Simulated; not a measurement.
# C7H8+ (doublet): geometry at several levels

Aim: geometry at several levels, for C7H8+ (doublet), with the cost of each level. Charge +1. Spin multiplicity 2.

Program: an electronic-structure code. Level of theory: the levels named in each step. These are calculated values, not measurements.

## Step 1: The starting structure

Bond lengths (14 of 17 bonds, heavy atoms first): C1–C2 1.528 Å, C2–C3 1.528 Å, C3–C4 1.480 Å, C1–C5 1.480 Å, C4–C5 1.526 Å, C4–C6 1.506 Å, C5–C6 1.506 Å, C2–C7 1.562 Å, C6–C7 1.525 Å, C1–H8 1.081 Å, C2–H9 1.087 Å, C3–H10 1.081 Å, C4–H11 1.076 Å, C5–H12 1.076 Å. Angles (14 of 36 angles, heavy atoms first): C1–C2–C3 100.8°, C1–C2–C7 99.4°, C3–C2–C7 99.4°, C2–C1–C5 100.2°, C2–C3–C4 100.2°, C3–C4–C5 106.2°, C3–C4–C6 105.3°, C5–C4–C6 59.6°, C1–C5–C4 106.2°, C1–C5–C6 105.3°, C4–C5–C6 59.6°, C4–C6–C5 60.9°, C4–C6–C7 107.6°, C5–C6–C7 107.6°.

Structure file:

```xyz
15

C    -0.7705   -0.6173    1.0616
C    -0.9276   -0.6491   -0.4579
C    -0.8835    0.8439   -0.7804
C     0.3140    1.2432   -0.0083
C     0.3873    0.2958    1.1860
C     1.2243    0.0438   -0.0404
C     0.5309   -1.0405   -0.8579
H    -0.9361   -1.4626    1.7142
H    -1.7478   -1.2318   -0.8698
H    -1.1479    1.2741   -1.7358
H     0.6816    2.2533    0.0359
H     0.8102    0.5923    2.1298
H     2.2938    0.1205   -0.0453
H     0.7251   -0.9282   -1.9299
H     0.8115   -2.0446   -0.5226
```

## Step 2: A rough first relaxation, PBE-D4/def2-SVP

The input, input.yaml:

```yaml
crystal:
  periodic: [false, false, false]
  atoms:
    - { symbol: C, position_ang: [-0.77046, -0.61733, 1.06164] }
    - { symbol: C, position_ang: [-0.92762, -0.64907, -0.45793] }
    - { symbol: C, position_ang: [-0.88353, 0.84386, -0.78042] }
    - { symbol: C, position_ang: [0.31401, 1.24316, -0.00828] }
    - { symbol: C, position_ang: [0.38732, 0.29582, 1.186] }
    - { symbol: C, position_ang: [1.22427, 0.0438, -0.04041] }
    - { symbol: C, position_ang: [0.53092, -1.04047, -0.85793] }
    - { symbol: H, position_ang: [-0.93608, -1.46263, 1.71419] }
    - { symbol: H, position_ang: [-1.74776, -1.2318, -0.86984] }
    - { symbol: H, position_ang: [-1.14785, 1.27407, -1.73584] }
    - { symbol: H, position_ang: [0.68164, 2.25327, 0.03586] }
    - { symbol: H, position_ang: [0.81017, 0.5923, 2.12977] }
    - { symbol: H, position_ang: [2.29383, 0.12045, -0.04526] }
    - { symbol: H, position_ang: [0.72509, -0.92824, -1.92989] }
    - { symbol: H, position_ang: [0.81148, -2.04457, -0.52257] }
magnetization:
  spin_polarized: true
  initial_magnetization: 1
total_charge: 1
basis:
  gaussian: { orbitals: def2-SVP }
hamiltonian:
  xc: pbe
  dispersion: d4
relax:
  f_tol: 0.03
  max_steps: 200
```

The run is started by

```sh
$ dft run input.yaml --threads 4 --pin off --max-ram 10240MiB --backend cpu --events-out ev --progress --plain --runs-dir out
```

What it wrote:

```text
Warning: RAYON_NUM_THREADS=4 ignored (pool sized by the plan → 4); use --threads N
The last accepted step is kept in <dir> (removed where the run ends without a failure and the disk answers)
Engine: dft, aarch64-unknown-linux-gnu
Functional definition: PBE
  parameter kappa = 0.804
  parameter beta = 0.06672455060314922
  exchange = pbe_x(kappa = kappa, mu = beta*pi^2/3)
  correlation = pbe_c(beta = beta)
1570 factors; their error is unknown
mean field evaluation 1: about -7344.4070 eV, gradient 5.9e1 eV
mean field evaluation 2: about -7290.0482 eV, gradient 1.2e2 eV
mean field evaluation 4: about -7360.1900 eV, gradient 2.0e1 eV
mean field evaluation 8: about -7362.5566 eV, gradient 6.3e0 eV
mean field evaluation 16: about -7362.8602 eV, gradient 1.2e-1 eV
mean field evaluation 32: about -7362.1167 eV, gradient 6.1e0 eV
mean field -7362.75753165 eV, -270.5763486319 hartree, gradient 2.2e-5 eV, S^2 0.768875; 3 other end points of the search recorded, 0 dependent functions left out
the calculation of the forces begins
reference -7362.75757122 eV, -270.5763500860 hartree; 25, 24 occupied and 113, 114 virtual orbitals, 1570 factors
relax step   1: F+E_penalty+E_count = -7363.11072860 eV  Δ(F+E_penalty+E_count) = +0.000e0 eV  max|allowed force component| = 2.414e0 eV/Å  Δτ_max = 0.0000 Å  (106 SCF iters, accepted)
these checks for a lower state are left out or cut short: starts, cluster_reference, orbital_swaps, neighbouring_geometries, increment
1570 factors; their error is unknown
mean field -7363.18076238 eV, -270.5919020744 hartree, gradient 2.5e-5 eV, S^2 0.763635; 1 other end points of the search recorded, 0 dependent functions left out
the calculation of the forces begins
reference -7363.18080215 eV, -270.5919035359 hartree; 25, 24 occupied and 113, 114 virtual orbitals, 1570 factors
relax step   2: F+E_penalty+E_count = -7363.53210933 eV  Δ(F+E_penalty+E_count) = -4.214e-1 eV  max|allowed force component| = 1.380e0 eV/Å  Δτ_max = 0.1303 Å  (78 SCF iters, accepted)
these checks for a lower state are left out or cut short: starts, cluster_reference, orbital_swaps, neighbouring_geometries, increment
1570 factors; their error is unknown
mean field evaluation 64: about -7363.3007 eV, gradient 2.7e-5 eV
mean field -7363.30065936 eV, -270.5963082072 hartree, gradient 2.7e-5 eV, S^2 0.764802; 1 other end points of the search recorded, 0 dependent functions left out
the calculation of the forces begins
reference -7363.30069951 eV, -270.5963096824 hartree; 25, 24 occupied and 113, 114 virtual orbitals, 1570 factors
relax step   3: F+E_penalty+E_count = -7363.65146400 eV  Δ(F+E_penalty+E_count) = -1.194e-1 eV  max|allowed force component| = 1.275e0 eV/Å  Δτ_max = 0.1125 Å  (86 SCF iters, accepted)
these checks for a lower state are left out or cut short: starts, cluster_reference, orbital_swaps, neighbouring_geometries, increment
1570 factors; their error is unknown
mean field -7363.56235457 eV, -270.6059253286 hartree, gradient 1.6e-5 eV, S^2 0.767580; 1 other end points of the search recorded, 0 dependent functions left out
the calculation of the forces begins
reference -7363.56239507 eV, -270.6059268170 hartree; 25, 24 occupied and 113, 114 virtual orbitals, 1570 factors
relax step   4: F+E_penalty+E_count = -7363.91249875 eV  Δ(F+E_penalty+E_count) = -2.610e-1 eV  max|allowed force component| = 8.405e-1 eV/Å  Δτ_max = 0.2000 Å  (70 SCF iters, accepted)
these checks for a lower state are left out or cut short: starts, cluster_reference, orbital_swaps, neighbouring_geometries, increment
1570 factors; their error is unknown
mean field -7363.92780158 eV, -270.6193552587 hartree, gradient 2.0e-5 eV, S^2 0.760329; 0 other end points of the search recorded, 0 dependent functions left out
the calculation of the forces begins
reference -7363.92784258 eV, -270.6193567652 hartree; 25, 24 occupied and 113, 114 virtual orbitals, 1570 factors
relax step   5: F+E_penalty+E_count = -7364.28497083 eV  Δ(F+E_penalty+E_count) = -3.725e-1 eV  max|allowed force component| = 9.108e-1 eV/Å  Δτ_max = 0.1959 Å  (41 SCF iters, accepted)
these checks for a lower state are left out or cut short: starts, cluster_reference, orbital_swaps, neighbouring_geometries, increment
1570 factors; their error is unknown
mean field evaluation 96: about -7363.3793 eV, gradient 9.5e0 eV
mean field -7364.18917581 eV, -270.6289605842 hartree, gradient 1.0e-5 eV, S^2 0.752975; 0 other end points of the search recorded, 0 dependent functions left out
the calculation of the forces begins
reference -7364.18921707 eV, -270.6289621004 hartree; 25, 24 occupied and 113, 114 virtual orbitals, 1570 factors
relax step   6: F+E_penalty+E_count = -7364.55536245 eV  Δ(F+E_penalty+E_count) = -2.704e-1 eV  max|allowed force component| = 6.520e-1 eV/Å  Δτ_max = 0.1998 Å  (42 SCF iters, accepted)
these checks for a lower state are left out or cut short: starts, cluster_reference, orbital_swaps, neighbouring_geometries, increment
1570 factors; their error is unknown
mean field -7364.29453735 eV, -270.6328325496 hartree, gradient 2.5e-5 eV, S^2 0.752189; 0 other end points of the search recorded, 0 dependent functions left out
the calculation of the forces begins
reference -7364.29457851 eV, -270.6328340620 hartree; 25, 24 occupied and 113, 114 virtual orbitals, 1570 factors
relax step   7: F+E_penalty+E_count = -7364.66171280 eV  Δ(F+E_penalty+E_count) = -1.064e-1 eV  max|allowed force component| = 3.411e-1 eV/Å  Δτ_max = 0.1976 Å  (37 SCF iters, accepted)
these checks for a lower state are left out or cut short: starts, cluster_reference, orbital_swaps, neighbouring_geometries, increment
1570 factors; their error is unknown
mean field -7364.29315980 eV, -270.6327819256 hartree, gradient 8.2e-6 eV, S^2 0.752167; 0 other end points of the search recorded, 0 dependent functions left out
the calculation of the forces begins
reference -7364.29320099 eV, -270.6327834390 hartree; 25, 24 occupied and 113, 114 virtual orbitals, 1570 factors
relax step   8: F+E_penalty+E_count = -7364.66062573 eV  Δ(F+E_penalty+E_count) = +1.087e-3 eV  max|allowed force component| = 4.980e-1 eV/Å  Δτ_max = 0.0367 Å  (38 SCF iters, rejected (line search))
these checks for a lower state are left out or cut short: starts, cluster_reference, orbital_swaps, neighbouring_geometries, increment
1570 factors; their error is unknown
mean field -7364.30222203 eV, -270.6331149562 hartree, gradient 1.9e-5 eV, S^2 0.752165; 0 other end points of the search recorded, 0 dependent functions left out
the calculation of the forces begins
reference -7364.30226319 eV, -270.6331164689 hartree; 25, 24 occupied and 113, 114 virtual orbitals, 1570 factors
relax step   9: F+E_penalty+E_count = -7364.66954595 eV  Δ(F+E_penalty+E_count) = -7.833e-3 eV  max|allowed force component| = 4.208e-2 eV/Å  Δτ_max = 0.0183 Å  (36 SCF iters, accepted)
these checks for a lower state are left out or cut short: starts, cluster_reference, orbital_swaps, neighbouring_geometries, increment
1570 factors; their error is unknown
mean field evaluation 128: about -7364.3024 eV, gradient 3.4e-4 eV
mean field -7364.30243416 eV, -270.6331227518 hartree, gradient 1.2e-5 eV, S^2 0.752156; 0 other end points of the search recorded, 0 dependent functions left out
the calculation of the forces begins
reference -7364.30247532 eV, -270.6331242645 hartree; 25, 24 occupied and 113, 114 virtual orbitals, 1570 factors
relax step  10: F+E_penalty+E_count = -7364.66991280 eV  Δ(F+E_penalty+E_count) = -3.669e-4 eV  max|allowed force component| = 3.743e-2 eV/Å  Δτ_max = 0.0070 Å  (37 SCF iters, accepted)
these checks for a lower state are left out or cut short: starts, cluster_reference, orbital_swaps, neighbouring_geometries, increment
1570 factors; their error is unknown
mean field -7364.30256549 eV, -270.6331275781 hartree, gradient 2.3e-5 eV, S^2 0.752159; 0 other end points of the search recorded, 0 dependent functions left out
the calculation of the forces begins
reference -7364.30260665 eV, -270.6331290907 hartree; 25, 24 occupied and 113, 114 virtual orbitals, 1570 factors
relax step  11: F+E_penalty+E_count = -7364.66998594 eV  Δ(F+E_penalty+E_count) = -7.314e-5 eV  max|allowed force component| = 9.063e-3 eV/Å  Δτ_max = 0.0015 Å  (30 SCF iters, accepted)
1570 factors; their error is unknown
mean field evaluation 160: about -7364.3026 eV, gradient 2.8e-5 eV
mean field -7364.30256549 eV, -270.6331275781 hartree, gradient 2.3e-5 eV, S^2 0.752159; 2 other end points of the search recorded, 0 dependent functions left out
the calculation of the forces begins
reference -7364.30260665 eV, -270.6331290907 hartree; 25, 24 occupied and 113, 114 virtual orbitals, 1570 factors
Total energy: -7364.67002710 eV, -270.6466315432 hartree
Atom 0 at    -0.738937    -0.629339     1.003408 Å, force     0.008818     0.004163     0.007709 eV/Å
Atom 1 at    -0.807029    -0.715018    -0.517643 Å, force    -0.002209    -0.005031    -0.003862 eV/Å
Atom 2 at    -0.848491     0.786416    -0.781373 Å, force     0.008450     0.008971     0.001652 eV/Å
Atom 3 at     0.404532     1.291277    -0.457752 Å, force    -0.009063    -0.001835    -0.003858 eV/Å
Atom 4 at     0.514082    -0.124419     1.326955 Å, force    -0.008834    -0.004707    -0.000231 eV/Å
Atom 5 at     1.252220     0.114511     0.013968 Å, force    -0.000633     0.001263     0.001038 eV/Å
Atom 6 at     0.673776    -1.030978    -0.859170 Å, force     0.002917    -0.002103    -0.001846 eV/Å
Atom 7 at    -1.566043    -0.845213     1.696584 Å, force    -0.000908    -0.001037    -0.001241 eV/Å
Atom 8 at    -1.614910    -1.325752    -0.952510 Å, force    -0.000235     0.000473     0.000391 eV/Å
Atom 9 at    -1.736766     1.361008    -1.084705 Å, force    -0.000873    -0.001500    -0.000660 eV/Å
Atom 10 at     0.712679     2.347776    -0.452121 Å, force     0.001152     0.000054     0.000022 eV/Å
Atom 11 at     0.883388     0.141746     2.328927 Å, force     0.001148     0.000103    -0.000038 eV/Å
Atom 12 at     2.342094     0.268555     0.069262 Å, force     0.002210     0.000081    -0.000071 eV/Å
Atom 13 at     0.903824    -0.910636    -1.937547 Å, force    -0.000762    -0.002124     0.003872 eV/Å
Atom 14 at     0.991010    -2.037315    -0.517192 Å, force    -0.001178     0.003230    -0.002877 eV/Å
Dipole moment:    -0.113194     0.183408     0.152435 e Å
```

It took 46 s on 4 threads of Arm Neoverse V2, shared host; peak memory 0.4 GiB.

Relaxation path:

```csv
step,energy from step 1 (eV),largest force component (eV/Å)
1,0.0000,2.4139
2,-0.4214,1.3796
3,-0.5407,1.2746
4,-0.8018,0.8405
5,-1.1742,0.9108
6,-1.4446,0.6520
7,-1.5510,0.3411
8,-1.5499,0.4980
9,-1.5588,0.0421
10,-1.5592,0.0374
11,-1.5593,0.0091
```

Step 1 is the start. Step 8 was tried and not accepted.

Before: Bond lengths (14 of 17 bonds, heavy atoms first): C1–C2 1.528 Å, C2–C3 1.528 Å, C3–C4 1.480 Å, C1–C5 1.480 Å, C4–C5 1.526 Å, C4–C6 1.506 Å, C5–C6 1.506 Å, C2–C7 1.562 Å, C6–C7 1.525 Å, C1–H8 1.081 Å, C2–H9 1.087 Å, C3–H10 1.081 Å, C4–H11 1.076 Å, C5–H12 1.076 Å. Angles (14 of 36 angles, heavy atoms first): C1–C2–C3 100.8°, C1–C2–C7 99.4°, C3–C2–C7 99.4°, C2–C1–C5 100.2°, C2–C3–C4 100.2°, C3–C4–C5 106.2°, C3–C4–C6 105.3°, C5–C4–C6 59.6°, C1–C5–C4 106.2°, C1–C5–C6 105.3°, C4–C5–C6 59.6°, C4–C6–C5 60.9°, C4–C6–C7 107.6°, C5–C6–C7 107.6°.

After: Bond lengths (14 of 16 bonds, heavy atoms first): C1–C2 1.525 Å, C2–C3 1.525 Å, C3–C4 1.389 Å, C1–C5 1.389 Å, C4–C6 1.525 Å, C5–C6 1.525 Å, C2–C7 1.552 Å, C6–C7 1.552 Å, C1–H8 1.101 Å, C2–H9 1.102 Å, C3–H10 1.101 Å, C4–H11 1.101 Å, C5–H12 1.101 Å, C6–H13 1.102 Å. Angles (14 of 30 angles, heavy atoms first): C1–C2–C3 96.8°, C1–C2–C7 100.9°, C3–C2–C7 100.9°, C2–C1–C5 107.0°, C2–C3–C4 107.0°, C3–C4–C6 107.0°, C1–C5–C6 107.0°, C4–C6–C5 96.8°, C4–C6–C7 100.9°, C5–C6–C7 100.9°, C2–C7–C6 94.7°, C1–C2–H9 117.2°, C3–C2–H9 117.2°, C7–C2–H9 120.0°.

## Step 3: Relaxation, HF/STO-3G

The input, input.yaml:

```yaml
crystal:
  periodic: [false, false, false]
  atoms:
    - { symbol: C, position_ang: [-0.73893686, -0.62933893, 1.00340832] }
    - { symbol: C, position_ang: [-0.80702869, -0.71501759, -0.51764277] }
    - { symbol: C, position_ang: [-0.84849149, 0.78641561, -0.78137303] }
    - { symbol: C, position_ang: [0.40453222, 1.29127665, -0.45775229] }
    - { symbol: C, position_ang: [0.51408235, -0.12441948, 1.32695517] }
    - { symbol: C, position_ang: [1.2522204, 0.11451107, 0.01396761] }
    - { symbol: C, position_ang: [0.67377587, -1.03097778, -0.85917019] }
    - { symbol: H, position_ang: [-1.56604323, -0.84521274, 1.69658355] }
    - { symbol: H, position_ang: [-1.61491033, -1.32575165, -0.95250996] }
    - { symbol: H, position_ang: [-1.73676597, 1.36100812, -1.08470492] }
    - { symbol: H, position_ang: [0.71267946, 2.34777639, -0.45212146] }
    - { symbol: H, position_ang: [0.88338794, 0.1417457, 2.32892701] }
    - { symbol: H, position_ang: [2.34209397, 0.26855543, 0.06926177] }
    - { symbol: H, position_ang: [0.90382423, -0.91063627, -1.93754666] }
    - { symbol: H, position_ang: [0.99101013, -2.03731452, -0.51719214] }
magnetization:
  spin_polarized: true
  initial_magnetization: 1
total_charge: 1
basis:
  gaussian: { orbitals: STO-3G }
hamiltonian:
  xc: hf
relax:
  f_tol: 0.004
  max_steps: 150
```

The run is started by

```sh
$ dft run input.yaml --threads 4 --pin off --max-ram 10240MiB --backend cpu --events-out ev --progress --plain --runs-dir out
```

What it wrote (excerpt; [...] marks lines left out):

```text
Warning: RAYON_NUM_THREADS=4 ignored (pool sized by the plan → 4); use --threads N
[...]
Functional definition: HF
[...]
673 factors; integrals over basis functions are off by at most 1.5e-5 eV
[...]
mean field -7243.77821307 eV, -266.2039393212 hartree, gradient 5.1e-6 eV, S^2 1.060744; 6 other end points of the search recorded, 0 dependent functions left out
[...]
reference -7243.77821307 eV, -266.2039393212 hartree; 25, 24 occupied and 18, 19 virtual orbitals, 673 factors
WARN: the results are in doubt because the forces break the atoms' symmetry
relax step   1: F+E_penalty+E_count = -7243.77821307 eV  Δ(F+E_penalty+E_count) = +0.000e0 eV  max|allowed force component| = 2.057e0 eV/Å  Δτ_max = 0.0000 Å  (380 SCF iters, accepted)
[...]
relax step   5: F+E_penalty+E_count = -7243.93372865 eV  Δ(F+E_penalty+E_count) = +3.600e-3 eV  max|allowed force component| = 3.346e-1 eV/Å  Δτ_max = 0.0257 Å  (81 SCF iters, rejected (line search))
[...]
Atom 4 at     0.486447     0.013136     1.258951 Å, force    -0.001685    -0.000187     0.001497 eV/Å
Atom 5 at     1.282046     0.055430    -0.034206 Å, force     0.000540     0.000542    -0.000935 eV/Å
Atom 6 at     0.648711    -1.073349    -0.890464 Å, force     0.000399    -0.000368    -0.000085 eV/Å
Atom 7 at    -1.483790    -0.936945     1.744105 Å, force     0.000276    -0.000124     0.000190 eV/Å
Atom 8 at    -1.620757    -1.327476    -0.953556 Å, force    -0.000067     0.000076    -0.000019 eV/Å
Atom 9 at    -1.662614     1.390967    -1.192875 Å, force    -0.000081    -0.000096     0.000092 eV/Å
Atom 10 at     0.692794     2.288758    -0.133088 Å, force     0.000476    -0.000221     0.000250 eV/Å
Atom 11 at     0.835063     0.438204     2.201477 Å, force     0.000507    -0.000062    -0.000760 eV/Å
Atom 12 at     2.356598     0.215015     0.026706 Å, force    -0.000045    -0.000042     0.000169 eV/Å
Atom 13 at     0.867109    -0.955347    -1.950409 Å, force     0.000065    -0.000086    -0.000029 eV/Å
Atom 14 at     0.952257    -2.062947    -0.553319 Å, force     0.000102     0.000040    -0.000029 eV/Å
Dipole moment:     0.008203     0.318835     0.252268 e Å
```

Run time: 11 s. Hardware: 4 threads of Arm Neoverse V2, shared host; peak memory 0.12 GiB.

Step by step:

```csv
step,energy from step 1 (eV),largest force component (eV/Å)
1,0.0000,2.0574
2,-0.1467,0.6554
3,-0.1569,0.1743
4,-0.1591,0.1004
5,-0.1555,0.3346
6,-0.1596,0.0203
7,-0.1596,0.0158
8,-0.1597,0.0164
9,-0.1607,0.0925
10,-0.1786,0.4100
11,-0.1552,0.7788
12,-0.2179,0.2086
13,-0.2248,0.1626
14,-0.2276,0.0944
15,-0.2277,0.0853
16,-0.2280,0.0163
17,-0.2280,0.0120
18,-0.2280,0.0017
```

Step 1 is the start. Steps 5, 11 were tried and not accepted.

Before: Bond lengths (14 of 16 bonds, heavy atoms first): C1–C2 1.525 Å, C2–C3 1.525 Å, C3–C4 1.389 Å, C1–C5 1.389 Å, C4–C6 1.525 Å, C5–C6 1.525 Å, C2–C7 1.552 Å, C6–C7 1.552 Å, C1–H8 1.101 Å, C2–H9 1.102 Å, C3–H10 1.101 Å, C4–H11 1.101 Å, C5–H12 1.101 Å, C6–H13 1.102 Å. Angles (14 of 30 angles, heavy atoms first): C1–C2–C3 96.8°, C1–C2–C7 100.9°, C3–C2–C7 100.9°, C2–C1–C5 107.0°, C2–C3–C4 107.0°, C3–C4–C6 107.0°, C1–C5–C6 107.0°, C4–C6–C5 96.8°, C4–C6–C7 100.9°, C5–C6–C7 100.9°, C2–C7–C6 94.7°, C1–C2–H9 117.2°, C3–C2–H9 117.2°, C7–C2–H9 120.0°.

After: Bond lengths (14 of 16 bonds, heavy atoms first): C1–C2 1.545 Å, C2–C3 1.545 Å, C3–C4 1.410 Å, C1–C5 1.410 Å, C4–C6 1.519 Å, C5–C6 1.519 Å, C2–C7 1.557 Å, C6–C7 1.552 Å, C1–H8 1.087 Å, C2–H9 1.087 Å, C3–H10 1.087 Å, C4–H11 1.091 Å, C5–H12 1.091 Å, C6–H13 1.088 Å. Angles (14 of 30 angles, heavy atoms first): C1–C2–C3 99.3°, C1–C2–C7 100.3°, C3–C2–C7 100.3°, C2–C1–C5 104.2°, C2–C3–C4 104.2°, C3–C4–C6 108.4°, C1–C5–C6 108.4°, C4–C6–C5 82.4°, C4–C6–C7 103.6°, C5–C6–C7 103.6°, C2–C7–C6 95.4°, C1–C2–H9 117.5°, C3–C2–H9 117.5°, C7–C2–H9 118.5°.

(Part 1 of 2 ends here.)
